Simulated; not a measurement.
# Sn2SO2: the cost of one run

Computed with an electronic-structure code (DFT PBE+D3(BJ), scalar-relativistic, plane waves, PAW, unless a step's input says otherwise).

4 further runs of the same task are left out: 4 set aside as unsound or not needed.

### 1 The starting structure

Symmetry: P4mm, No. 99, tetragonal system. Conventional cell: a = 3.820 Å, b = 3.820 Å, c = 17.863 Å, α = 90.00°, β = 90.00°, γ = 90.00°. Around Sn (site symmetry 4mm) lie 4 O at 2.25 Å. Around O (site symmetry 2mm) lie 4 Sn at 2.25 Å. Around Sn (site symmetry 4mm) lie 4 O at 2.25 Å and 1 S at 2.44 Å. Around S (site symmetry 4mm) lie 1 Sn at 2.44 Å.

Coordinates:

```
Sn O S
1.0
     3.82017    0.00000    0.00000
     0.00000    3.82017    0.00000
     0.00000    0.00000   17.86304
Sn O S
2 2 1
Direct
  0.50000 0.00000 0.22393
  0.00000 0.50000 0.35621
  0.00000 0.00000 0.29007
  0.50000 0.50000 0.29007
  0.00000 0.50000 0.49281
```

This is the geometry of the first run shown, built on a cell relaxed beforehand with the same method.

### 2 What is varied

Atoms count from 1 in the order of the input.

S is moved over the surface cell; relaxed at each place: the height of the adsorbate's atoms; substrate rigid; the origin of the map has the adsorbate above Sn4.

The axes are (1) position of S5 along the first surface vector, from above Sn4: 8 values from 0.000 to 0.875, periodic; (2) position of S5 along the second surface vector, from above Sn4: 8 values from 0.000 to 0.875, periodic.

Relaxed at each point: the height of the adsorbate's atoms; substrate rigid. Points are written as (first, second).

The two vectors of the plane (Å): (3.820, 0.000, 0.000); (0.000, 3.820, 0.000).

### 3 Point (0/8, 0/8) of the map's two axes

Input file input.yaml:

```yaml
crystal:
  lattice:
    - [3.8201708766, 0.0, 0.0]
    - [0.0, 3.8201708766, 0.0]
    - [0.0, 0.0, 17.8630360333]
  atoms:
    - { symbol: Sn, position: [0.5, 0.0, 0.2239261004] }
    - { symbol: O, position: [0.0, 0.0, 0.2900692809] }
    - { symbol: O, position: [0.5, 0.5, 0.2900692809] }
    - { symbol: Sn, position: [0.0, 0.5, 0.3562124614] }
    - { symbol: S, position: [0.0, 0.5, 0.4928073826], spin: 2.0 }
basis:
  ecutwfc: 420
kpoints:
  mp_grid: { grid: [7, 7, 1] }
hamiltonian:
  xc: pbe
  pseudopotentials: { kind: paw, paw: { folder: soft_1 } }
  dispersion: d3bj
scf:
  occupations: { method: gaussian, width: 0.05 }
output:
  forces: true
  eigenvalues: true
  populations: true
magnetization:
  spin_polarized: true
relax:
  adjacent_minimum: "off"
  f_tol: 0.025
  max_steps: 16
  constraints: [{ sites: [0, 1, 2, 3] }, { sites: [4], fix: xy }]
efield:
  axis: 3
  dipole_correction: true
  ramp_width: 0.04
```

The run is started by

```console
dft run input.yaml --threads 1 --pin off --max-ram 3072MiB --backend cpu --events-out ev --progress --plain --runs-dir out
```

**Question.** How long does this run take on 1 thread of Arm Neoverse V1, shared host, and how much memory does it need?

About 1.8 min, with a peak of 0.48 GiB.
